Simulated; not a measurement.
# ZrTiN2: band edges up the ladder, part 3 of 4

Aim: the gap, band edges and levels at named points of ZrTiN2.

DFT PBEsol, scalar-relativistic, plane waves, PAW. Earlier steps stand in the parts before.

**4. Relaxing cell and atoms**

Input file input.yaml:

```yaml
crystal:
  lattice:
    - [-4.4051741988, 4.4051741988, 0.0]
    - [-4.3967609584, 0.0084132404, 4.4013861914]
    - [-0.0084132404, 4.3967609584, 4.4013861914]
  atoms:
    - { symbol: Ti, position: [0.75, 0.75, 0.75] }
    - { symbol: Ti, position: [0.25, 0.75, 0.75] }
    - { symbol: Ti, position: [0.75, 0.25, 0.75] }
    - { symbol: Zr, position: [0.75, 0.75, 0.25] }
    - { symbol: Zr, position: [0.25, 0.25, 0.75] }
    - { symbol: Ti, position: [0.25, 0.75, 0.25] }
    - { symbol: Zr, position: [0.75, 0.25, 0.25] }
    - { symbol: Zr, position: [0.25, 0.25, 0.25] }
    - { symbol: "N", position: [0.0062414128, -0.0062414128, -0.0062414128] }
    - { symbol: "N", position: [0.5062414128, -0.0062414128, -0.0062414128] }
    - { symbol: "N", position: [0.0, 0.51229098, -0.01229098] }
    - { symbol: "N", position: [0.0, -0.0119686668, 0.5119686668] }
    - { symbol: "N", position: [0.5, 0.5119686668, -0.0119686668] }
    - { symbol: "N", position: [0.5, -0.01229098, 0.51229098] }
    - { symbol: "N", position: [-0.0062414128, 0.5062414128, 0.5062414128] }
    - { symbol: "N", position: [0.4937585872, 0.5062414128, 0.5062414128] }
basis:
  ecutwfc: 420
kpoints:
  mp_grid: { grid: [8, 8, 8] }
hamiltonian:
  xc: pbesol
scf:
  occupations: { method: gaussian, width: 0.1 }
output:
  forces: true
  stress: true
  eigenvalues: true
relax:
  adjacent_minimum: "off"
  f_tol: 0.005
  max_steps: 80
  cell: { stress_tol: 0.05 }
```

Run with:

```
$ dft run input.yaml --threads 4 --pin off --max-ram 10240MiB --backend cpu --events-out ev --progress --plain --runs-dir out
```

The log of the run:

```text
Warning: RAYON_NUM_THREADS=4 ignored (pool sized by the plan → 4); use --threads N
[... 8 set-up lines as earlier in the session ...]
Crystal: 16 atoms, lattice volume = 170.170 Å³
Basis set: ecut = 420 eV, 3343 PW (Γ), exchange–correlation on 90×90×90 points (8 copies of the dense FFT grid, shifted against one another)
Bands: 84, of which v1, the nominal top of the filled ones, is band 68 counted from 1 (67 counted from 0)
[... 1 set-up line as earlier in the session ...]
Space group: Imma (ITA 74), of the structure as read, at distance tolerance 5.5e-5 Å
k-points: 95 of 512
[... 13 set-up lines as earlier in the session ...]
SCF iter   1: F=—  HF=-29467.824035 eV  |F-HF|=—  |Δ(HF+E_count)|=         —  Δρ=1.39e-2  dr2=3.85e-1  ethr=1.77e-3  ⟨swp⟩=4.3  Hψ=29716  notcnv=0
preconditioner: auto → Kerker (q_TF=auto, 2.628 Å⁻¹)  [metal: Δε(μ)=0.004 eV  Ē_g=8.435 eV  σ=0.100 eV  W_gap=0.02  n_scr=58 (ndim 8)  ℏωp=24.2 eV  f_vac=0.000  D(μ)=6.84/eV (n_scr^D=58)]
SCF iter   2: F=—  HF=-29467.744258 eV  |F-HF|=—  |Δ(HF+E_count)|=   7.98e-2  Δρ=4.64e-3  dr2=5.35e-2  ethr=2.83e-4  ⟨swp⟩=2.0  Hψ=12230  notcnv=0  defer=723
SCF iter   3: F=—  HF=-29467.734219 eV  |F-HF|=—  |Δ(HF+E_count)|=   1.00e-2  Δρ=9.94e-4  dr2=2.08e-3  ethr=3.94e-5  ⟨swp⟩=2.0  Hψ=10038  notcnv=0  defer=723
SCF iter   4: F=—  HF=-29467.734003 eV  |F-HF|=—  |Δ(HF+E_count)|=   2.16e-4  Δρ=1.47e-4  dr2=5.23e-5  ethr=1.53e-6  ⟨swp⟩=2.0  Hψ=9600  notcnv=0  defer=723
SCF iter   5: F=—  HF=-29467.734166 eV  |F-HF|=—  |Δ(HF+E_count)|=   1.63e-4  Δρ=4.51e-5  dr2=4.49e-6  ethr=3.84e-8  ⟨swp⟩=2.3  Hψ=11711  notcnv=0  defer=738
SCF iter   6: F=—  HF=-29467.734165 eV  |F-HF|=—  |Δ(HF+E_count)|=   9.06e-7  Δρ=1.04e-5  dr2=3.23e-7  ethr=3.30e-9  ⟨swp⟩=2.0  Hψ=10513  notcnv=0  defer=738
SCF iter   7: F=-29467.734165 eV  HF=-29467.734165 eV  |F-HF|=6.17e-9  |Δ(HF+E_count)|=   5.65e-8  Δρ=2.40e-6  dr2=1.14e-8  ethr=7.35e-11  ⟨swp⟩=10.2  Hψ=30707  notcnv=0
SCF 1 converged in 7 iterations: F = -29467.734165 eV  dr2 = 1.14e-8
relax step   1: F+E_penalty+E_count = -29467.73416479 eV  Δ(F+E_penalty+E_count) = +0.000e0 eV  max|allowed force component| = 4.204e-2 eV/Å  Δτ_max = 0.0000 Å  P = -0.428 GPa  Ω = 170.170 Å³  (7 SCF iters, dr2 threshold 1.00e-7 eV, accepted)
Crystal: 16 atoms, lattice volume = 169.830 Å³
Basis set: ecut = 420 eV, 3327 PW (Γ), exchange–correlation on 90×90×90 points (8 copies of the dense FFT grid, shifted against one another)
[... 2 set-up lines as earlier in the session ...]
iter 1 solved again at ethr=4.59e-7 eV; its pass at ethr=3.10e-3 eV (dr2=6.24e-4 eV) is discarded
SCF iter   1: F=—  HF=-29467.735225 eV  |F-HF|=—  |Δ(HF+E_count)|=         —  Δρ=5.89e-4  dr2=6.62e-4  ethr=4.59e-7  ⟨swp⟩=2.9  Hψ=38238  notcnv=0
preconditioner: auto → Kerker (q_TF=auto, 2.629 Å⁻¹)  [metal: Δε(μ)=0.003 eV  Ē_g=8.471 eV  σ=0.100 eV  W_gap=0.02  n_scr=58 (ndim 8)  ℏωp=24.2 eV  f_vac=0.000  D(μ)=6.78/eV (n_scr^D=58)]
SCF iter   2: F=—  HF=-29467.735120 eV  |F-HF|=—  |Δ(HF+E_count)|=   1.05e-4  Δρ=2.79e-4  dr2=1.60e-4  ethr=4.59e-7  ⟨swp⟩=2.0  Hψ=9052  notcnv=0
SCF iter   3: F=—  HF=-29467.735083 eV  |F-HF|=—  |Δ(HF+E_count)|=   3.68e-5  Δρ=6.57e-5  dr2=9.70e-6  ethr=1.17e-7  ⟨swp⟩=2.0  Hψ=9576  notcnv=0
iter 4 did not close the SCF: its close was put off for the readings that it lacked (scf_convergence_deferred on its scf_iter line)
SCF iter   4: F=-29467.735080 eV  HF=-29467.735080 eV  |F-HF|=1.47e-7  |Δ(HF+E_count)|=   2.82e-6  Δρ=1.64e-5  dr2=3.88e-7  ethr=7.13e-9  ⟨swp⟩=2.0  Hψ=10775  notcnv=0
iter 5 did not close the SCF: its close was put off for the readings that it lacked (scf_convergence_deferred on its scf_iter line)
SCF iter   5: F=-29467.735080 eV  HF=-29467.735080 eV  |F-HF|=4.58e-9  |Δ(HF+E_count)|=   7.01e-8  Δρ=3.53e-6  dr2=1.68e-8  ethr=2.85e-10  ⟨swp⟩=2.1  Hψ=11592  notcnv=0
SCF iter   6: F=-29467.735080 eV  HF=-29467.735080 eV  |F-HF|=6.08e-10  |Δ(HF+E_count)|=  4.80e-10  Δρ=8.63e-7  dr2=1.07e-9  ethr=1.23e-11  ⟨swp⟩=2.4  Hψ=23689  notcnv=0
SCF 2 converged in 6 iterations: F = -29467.735080 eV  dr2 = 1.07e-9
relax step   2: F+E_penalty+E_count = -29467.73507991 eV  Δ(F+E_penalty+E_count) = -9.151e-4 eV  max|allowed force component| = 6.925e-3 eV/Å  Δτ_max = 0.0031 Å  P = +0.168 GPa  Ω = 169.830 Å³  energy of the carried Pulay correction = +9.526e-4 eV  (6 SCF iters, dr2 threshold 1.49e-6 eV, rejected (line search))
Crystal: 16 atoms, lattice volume = 169.912 Å³
Basis set: ecut = 420 eV, 3307 PW (Γ), exchange–correlation on 90×90×90 points (8 copies of the dense FFT grid, shifted against one another)
iter 1 solved again at ethr=1.20e-7 eV; its pass at ethr=3.10e-3 eV (dr2=1.63e-4 eV) is discarded
SCF iter   1: F=—  HF=-29467.736101 eV  |F-HF|=—  |Δ(HF+E_count)|=         —  Δρ=2.82e-4  dr2=1.77e-4  ethr=1.20e-7  ⟨swp⟩=3.1  Hψ=38767  notcnv=0
preconditioner: auto → Kerker (q_TF=auto, 2.629 Å⁻¹)  [metal: Δε(μ)=0.005 eV  Ē_g=8.466 eV  σ=0.100 eV  W_gap=0.03  n_scr=58 (ndim 8)  ℏωp=24.2 eV  f_vac=0.000  D(μ)=6.79/eV (n_scr^D=58)]
SCF iter   2: F=—  HF=-29467.736076 eV  |F-HF|=—  |Δ(HF+E_count)|=   2.43e-5  Δρ=1.49e-4  dr2=5.39e-5  ethr=1.20e-7  ⟨swp⟩=1.1  Hψ=7988  notcnv=0
SCF iter   3: F=—  HF=-29467.736063 eV  |F-HF|=—  |Δ(HF+E_count)|=   1.39e-5  Δρ=2.86e-5  dr2=2.02e-6  ethr=3.97e-8  ⟨swp⟩=2.3  Hψ=9601  notcnv=0
SCF iter   4: F=—  HF=-29467.736243 eV  |F-HF|=—  |Δ(HF+E_count)|=   1.80e-4  Δρ=9.19e-6  dr2=1.21e-7  ethr=1.48e-9  ⟨swp⟩=2.0  Hψ=10658  notcnv=0
SCF iter   5: F=—  HF=-29467.736243 eV  |F-HF|=—  |Δ(HF+E_count)|=   2.16e-8  Δρ=2.08e-6  dr2=5.98e-9  ethr=8.88e-11  ⟨swp⟩=2.0  Hψ=11375  notcnv=0
SCF iter   6: F=—  HF=-29467.736243 eV  |F-HF|=—  |Δ(HF+E_count)|=  3.64e-12  Δρ=4.08e-7  dr2=1.85e-10  ethr=4.39e-12  ⟨swp⟩=2.1  Hψ=13242  notcnv=0
SCF iter   7: F=-29467.736243 eV  HF=-29467.736243 eV  |F-HF|=3.64e-12  |Δ(HF+E_count)|=  3.64e-12  Δρ=8.50e-8  dr2=1.01e-11  ethr=1.00e-12  ⟨swp⟩=4.6  Hψ=23382  notcnv=0
the search or the solves at the SCF's close seem to have found levels that the self-consistency loop had missed (the run counts 1). By its estimate they hold under 1e-12 electrons; where the run keeps them, the occupations were computed again with them
SCF 3 converged in 7 iterations: F = -29467.736243 eV  dr2 = 1.01e-11
relax step   3: F+E_penalty+E_count = -29467.73624268 eV  Δ(F+E_penalty+E_count) = -2.078e-3 eV  max|allowed force component| = 1.130e-2 eV/Å  Δτ_max = 0.0024 Å  P = +0.027 GPa  Ω = 169.912 Å³  energy of the carried Pulay correction = +7.225e-4 eV  (7 SCF iters, accepted)
[... 10 lines left out ...]
relax step   4: F+E_penalty+E_count = -29467.73622647 eV  Δ(F+E_penalty+E_count) = +1.621e-5 eV  max|allowed force component| = 3.449e-4 eV/Å  Δτ_max = 0.0009 Å  P = +0.004 GPa  Ω = 169.933 Å³  energy of the carried Pulay correction = +6.640e-4 eV  (6 SCF iters, dr2 threshold 9.27e-9 eV, accepted)
[... 1 set-up line as earlier in the session ...]
iter 1 solved again at ethr=4.89e-8 eV; its pass at ethr=3.10e-3 eV (dr2=6.65e-5 eV) is discarded
SCF iter   1: F=—  HF=-29467.735341 eV  |F-HF|=—  |Δ(HF+E_count)|=         —  Δρ=1.31e-5  dr2=3.56e-8  ethr=4.89e-8  ⟨swp⟩=3.4  Hψ=52620  notcnv=0
preconditioner: auto → Kerker (q_TF=auto, 2.629 Å⁻¹)  [metal: Δε(μ)=0.004 eV  Ē_g=8.466 eV  σ=0.100 eV  W_gap=0.03  n_scr=58 (ndim 8)  ℏωp=24.2 eV  f_vac=0.000  D(μ)=6.79/eV (n_scr^D=58)]
SCF iter   2: F=—  HF=-29467.735512 eV  |F-HF|=—  |Δ(HF+E_count)|=   1.70e-4  Δρ=6.83e-6  dr2=8.21e-9  ethr=2.61e-11  ⟨swp⟩=2.4  Hψ=14519  notcnv=0
iter 3 did not close the SCF: its close was put off for the readings that it lacked (scf_convergence_deferred on its scf_iter line)
SCF iter   3: F=-29467.735512 eV  HF=-29467.735512 eV  |F-HF|=2.66e-10  |Δ(HF+E_count)|=   2.23e-8  Δρ=7.62e-7  dr2=1.44e-10  ethr=6.04e-12  ⟨swp⟩=2.0  Hψ=11189  notcnv=0
iter 4 did not close the SCF: its close was put off for the readings that it lacked (scf_convergence_deferred on its scf_iter line)
SCF iter   4: F=-29467.735512 eV  HF=-29467.735512 eV  |F-HF|=3.64e-12  |Δ(HF+E_count)|=  2.98e-10  Δρ=6.72e-8  dr2=7.32e-12  ethr=1.00e-12  ⟨swp⟩=1.0  Hψ=7980  notcnv=0
iter 5 did not close the SCF: its close was put off for the readings that it lacked (scf_convergence_deferred on its scf_iter line)
SCF iter   5: F=-29467.735512 eV  HF=-29467.735512 eV  |F-HF|=7.28e-12  |Δ(HF+E_count)|=  3.64e-12  Δρ=2.44e-8  dr2=1.20e-12  ethr=1.00e-12  ⟨swp⟩=1.0  Hψ=7980  notcnv=0
iter 6 did not close the SCF: its close was put off for the readings that it lacked (scf_convergence_deferred on its scf_iter line)
SCF iter   6: F=-29467.735512 eV  HF=-29467.735512 eV  |F-HF|=0.00e0  |Δ(HF+E_count)|=    0.00e0  Δρ=7.20e-9  dr2=9.06e-14  ethr=1.00e-12  ⟨swp⟩=1.0  Hψ=7980  notcnv=0
SCF iter   7: F=-29467.735512 eV  HF=-29467.735512 eV  |F-HF|=7.28e-12  |Δ(HF+E_count)|=    0.00e0  Δρ=2.38e-9  dr2=1.08e-14  ethr=1.00e-12  ⟨swp⟩=2.9  Hψ=18250  notcnv=0
SCF 5 converged in 7 iterations: F = -29467.735512 eV  dr2 = 1.08e-14
relax step   5: F+E_penalty+E_count = -29467.73551192 eV  Δ(F+E_penalty+E_count) = +7.145e-4 eV  max|allowed force component| = 3.372e-4 eV/Å  Δτ_max = 0.0000 Å  P = -0.002 GPa  Ω = 169.933 Å³  stress off target by 8.15e-3 GPa  SCF on the basis re-selected at this cell (its energy is not comparable with the rows above)  (7 SCF iters)
basis re-selected at this cell: Δ(F+E_penalty+E_count) = +7.145e-4 eV, ΔP = -0.006 GPa vs the last step (what re-selecting the basis moved, of the pressure what is left beyond the Pulay correction that the steps carried, after the strain that the cell walked since its last selection, with what the two solves' SCF thresholds leave and, on support functions, any second-order correction that the steps lacked; it is no measure of the basis error at this ecutwfc). This SCF's stress stands 8.15e-3 GPa from its target on what of the cell is left free (relax.cell.stress_tol is 5.00e-2 GPa) and its largest allowed force component is 3.37e-4 eV/Å (relax.f_tol is 5.00e-3 eV/Å): within both
SCF converged after 7 iterations
Free energy (F): -29467.735512 eV
Harris-Foulkes:  -29467.735512 eV  (|F-HF|=7.28e-12)
Internal energy: -29467.701564 eV  (E = F + TS)
E sigma→0 (E₀):  -29467.718538 eV
Entropy (-TS):   -0.033948 eV (-2.122 meV/atom)
Fermi energy:    17.520174 eV
--- Per-component energies (eV) ---
  E_band       = -435.816503
  E_kinetic    = 3500.352663
  E_local      = -5651.471607  (includes V_loc(G=0)·N_el)
  E_nonlocal   = 711.039126
  E_hartree    = 2020.166533
  E_xc         = -1526.427517
  E_vxc        = -1884.470898  (∫ρ·V_xc dr)
  E_paw        = -16663.546982  (= ΣΔE_a)
  E_vpaw       = -1151.600150  (= ΣTr[D̂ρ^β])
  E_aug_tail   = 0.001296  (compensation charges beyond the density's cutoff)
  E_ewald      = -11859.260286
  E_core_change = 1.445210  (= ΣΔE_core)
  E_smearing   = -0.033948  (= −TS)
  E_closure    = 0.000000  (closes the sum)
  Σ components = -29467.735512   (vs F -29467.735512, Δ=0.00e0)
--- Forces (eV/Å), atoms counted from 1 ---
  atom   1  Ti     0.00000000    -0.00000000     0.00000000
  atom   2  Ti     0.00000000    -0.00000000     0.00000000
  atom   3  Ti     0.00000000     0.00000000     0.00000000
  atom   4  Zr     0.00000000    -0.00000000     0.00000000
  atom   5  Zr     0.00000000    -0.00000000     0.00000000
  atom   6  Ti     0.00000000    -0.00000000     0.00000000
  atom   7  Zr     0.00000000     0.00000000     0.00000000
  atom   8  Zr     0.00000000     0.00000000    -0.00000000
  atom   9  N      0.00000000    -0.00000000     0.00031128
  atom  10  N      0.00000000    -0.00000000     0.00031128
  atom  11  N      0.00033724     0.00033724     0.00000000
  atom  12  N     -0.00007612    -0.00007612     0.00000000
  atom  13  N      0.00007612     0.00007612     0.00000000
  atom  14  N     -0.00033724    -0.00033724     0.00000000
  atom  15  N      0.00000000     0.00000000    -0.00031128
  atom  16  N      0.00000000     0.00000000    -0.00031128
  max |Σ_I F_I| component: 1.08e-18 eV/Å
--- Stress (GPa, compression-positive) ---
       -0.001470       0.006678       0.000000
        0.006678      -0.001470       0.000000
        0.000000       0.000000      -0.001720
  P = ⅓ Tr σ = -0.0016 GPa (-0.016 kbar)
--- Band table (eV; the first three rows and the last of 95) ---
  k-point 0: bands = ["-40.0435", "-40.0321", "-39.9899", "-39.9789", "-31.6364", "-31.5359", "-31.3553", "-31.3355", "-16.6464", "-16.5866", "-16.5425", "-16.4927", "-16.4913", "-16.4461", "-16.4317", "-16.3492", "-16.3188", "-16.3070", "-16.2946", "-16.2793", "-10.6053", "-10.3292", "-10.1634", "-10.0826", "-9.9541", "-9.6976", "-9.6656", "-9.5686", "-9.4025", "-9.3676", "-9.3126", "-9.2948", "0.9320", "1.6511", "1.8345", "2.0577", "3.2998", "3.4523", "3.4571", "3.5108", "9.3538", "9.5922", "9.6126", "9.9182", "11.5975", "11.6039", "11.9090", "11.9196", "11.9433", "11.9560", "12.2574", "12.2828", "12.4169", "12.4284", "12.4545", "14.1419", "14.1613", "14.1703", "14.2045", "14.2053", "14.3605", "14.5125", "14.6777", "14.7029", "15.2095", "15.2204", "15.2424", "17.0043", "17.0110", "17.0189", "18.3866", "18.4356", "18.9838", "19.0697", "19.1087", "19.3034", "19.3516", "19.4835", "19.5960", "19.6205", "19.8526", "19.8913", "20.1389", "20.1420"]
  k-point 1: bands = ["-40.0429", "-40.0322", "-39.9905", "-39.9789", "-31.6350", "-31.5359", "-31.3555", "-31.3370", "-16.6407", "-16.5801", "-16.5380", "-16.4907", "-16.4886", "-16.4453", "-16.4317", "-16.3509", "-16.3223", "-16.3145", "-16.2981", "-16.2800", "-10.5905", "-10.3130", "-10.1509", "-10.0844", "-9.9482", "-9.7008", "-9.6711", "-9.5736", "-9.4185", "-9.3730", "-9.3488", "-9.3028", "1.0177", "1.7112", "1.8901", "2.0970", "3.2365", "3.3602", "3.3869", "3.4226", "9.4757", "9.7087", "9.7607", "10.0619", "11.6792", "11.6798", "11.9199", "11.9410", "11.9674", "12.0096", "12.2866", "12.2932", "12.3853", "12.3864", "12.4559", "13.6175", "13.6703", "13.8503", "14.1047", "14.3350", "14.4384", "14.8155", "14.8747", "14.9032", "14.9402", "14.9489", "14.9991", "17.1225", "17.1259", "17.1863", "18.6459", "18.6951", "18.9608", "18.9620", "19.0356", "19.2462", "19.3577", "19.4409", "19.5341", "19.7220", "19.7245", "19.7749", "20.1875", "20.2862"]
  k-point 2: bands = ["-40.0412", "-40.0323", "-39.9921", "-39.9789", "-31.6316", "-31.5360", "-31.3560", "-31.3406", "-16.6288", "-16.5583", "-16.5278", "-16.4854", "-16.4794", "-16.4435", "-16.4319", "-16.3589", "-16.3425", "-16.3294", "-16.3005", "-16.2814", "-10.5601", "-10.2571", "-10.1226", "-10.0867", "-9.9230", "-9.7082", "-9.6859", "-9.5952", "-9.4649", "-9.4640", "-9.3779", "-9.3067", "1.2630", "1.8821", "2.0498", "2.2068", "2.9879", "3.1688", "3.1931", "3.2026", "9.8087", "10.0413", "10.1791", "10.4814", "11.7649", "11.8755", "11.8797", "12.0173", "12.0530", "12.2152", "12.2298", "12.2832", "12.4131", "12.4195", "12.4667", "13.1138", "13.1528", "13.3049", "13.7973", "13.9730", "13.9945", "14.0562", "14.3363", "14.3389", "15.5059", "15.5422", "15.5810", "17.3863", "17.3925", "17.4811", "18.5277", "18.6056", "18.7110", "19.1063", "19.1583", "19.2503", "19.3291", "19.3440", "19.3471", "19.4100", "19.4738", "20.1160", "20.5110", "20.5685"]
  k-point 94: bands = ["-40.0350", "-40.0350", "-39.9872", "-39.9872", "-31.5828", "-31.5828", "-31.3503", "-31.3503", "-16.5405", "-16.5405", "-16.4962", "-16.4962", "-16.4357", "-16.4357", "-16.4090", "-16.4090", "-16.3637", "-16.3637", "-16.3258", "-16.3258", "-10.2224", "-10.2224", "-10.0852", "-10.0852", "-9.8832", "-9.8832", "-9.6933", "-9.6933", "-9.5617", "-9.5617", "-9.4182", "-9.4182", "2.1547", "2.1547", "2.3678", "2.3678", "2.5505", "2.5505", "2.9222", "2.9222", "10.9458", "10.9458", "11.1750", "11.1750", "11.2363", "11.2363", "11.4634", "11.4634", "12.1545", "12.1545", "12.3657", "12.3657", "12.6209", "12.6209", "12.6928", "12.6928", "12.9547", "12.9547", "13.1131", "13.1131", "13.4000", "13.4000", "13.5633", "13.5633", "16.8782", "16.8782", "16.9392", "16.9392", "18.2761", "18.2761", "18.5437", "18.5437", "18.6880", "18.6880", "18.9393", "18.9393", "19.3814", "19.3814", "19.4656", "19.4656", "19.5060", "19.5060", "19.9455", "19.9455"]
--- Relaxed structure (4 steps of the walk, 3 accepted, 1 SCFs on fresh bases) ---
  F+E_penalty+E_count = -29467.73551192 eV   max|allowed force component| = 3.372e-4 eV/Å   (the final SCF, on the basis selected at the relaxed cell)
  cell:  # Å, volume = 169.9331 Å³
    - [-4.3980076564294635, 4.3980076564294635, 5.883194479688649e-19]
    - [-4.39517397618578, 0.002833680243683298, 4.398413746385693]
    - [-0.0028336802436832995, 4.39517397618578, 4.398413746385693]
  atoms:
    - { symbol: Ti, position: [0.7499999999999997, 0.7499999999999999, 0.7500000000000001] }
    - { symbol: Ti, position: [0.2499999999999999, 0.7499999999999999, 0.7500000000000001] }
    - { symbol: Ti, position: [0.75, 0.25, 0.75] }
    - { symbol: Zr, position: [0.7499999999999998, 0.7499999999999999, 0.2500000000000001] }
    - { symbol: Zr, position: [0.24999999999999983, 0.25000000000000006, 0.75] }
    - { symbol: Ti, position: [0.24999999999999994, 0.7499999999999999, 0.2500000000000001] }
    - { symbol: Zr, position: [0.7499999999999998, 0.2500000000000001, 0.2499999999999999] }
    - { symbol: Zr, position: [0.24999999999999992, 0.24999999999999994, 0.25000000000000006] }
    - { symbol: N, position: [0.00594663084087016, -0.0059466308408701605, -0.0059466308408701605] }
    - { symbol: N, position: [0.5059466308408701, -0.0059466308408701605, -0.0059466308408701605] }
    - { symbol: N, position: [2.7755575615628914e-17, 0.5118791640174192, -0.011879164017419286] }
    - { symbol: N, position: [-5.551115123125783e-17, -0.011433729082827415, 0.5114337290828275] }
    - { symbol: N, position: [0.5, 0.5114337290828277, -0.011433729082827693] }
    - { symbol: N, position: [0.4999999999999999, -0.011879164017419341, 0.5118791640174192] }
    - { symbol: N, position: [-0.0059466308408700486, 0.5059466308408701, 0.5059466308408701] }
    - { symbol: N, position: [0.4940533691591299, 0.5059466308408701, 0.5059466308408701] }
```

Wall time 3.9 min (4 threads of Arm Neoverse N1, shared host); peak memory 1.4 GiB.

Relaxation path:

```csv
step,E - E(step 1) (eV/cell),largest force component (eV/Å),pressure (GPa),volume (Å³)
1,0.0000,0.0420,-0.43,170.17
2,-0.0009,0.0069,0.17,169.83
3,-0.0021,0.0113,0.03,169.91
4,-0.0021,0.0003,0.00,169.93
5,-0.0013,0.0003,0.00,169.93
```

Step 1 is the start. Step 5 repeats the geometry before it on a plane-wave basis chosen anew for that cell, so its energy need not be comparable with the rows above. Step 2 was tried and not accepted.

Lengths and angles in the start's conventional setting:

|  | before | after | change |
| --- | --- | --- | --- |
| a (Å) | 6.230 | 6.220 | -0.2 % |
| b (Å) | 8.803 | 8.797 | -0.1 % |
| c (Å) | 6.206 | 6.212 | +0.1 % |
| volume (Å³/atom) | 10.64 | 10.62 | -0.1 % |
| shortest distance (Å) | 2.145 | 2.146 | 0.0 % |
| space group (0.01 Å) | Imma | Imma | same |

Forces and stress were held to the start's 8 operations: a distortion of lower symmetry was not tested.

[end of part 3 of 4]
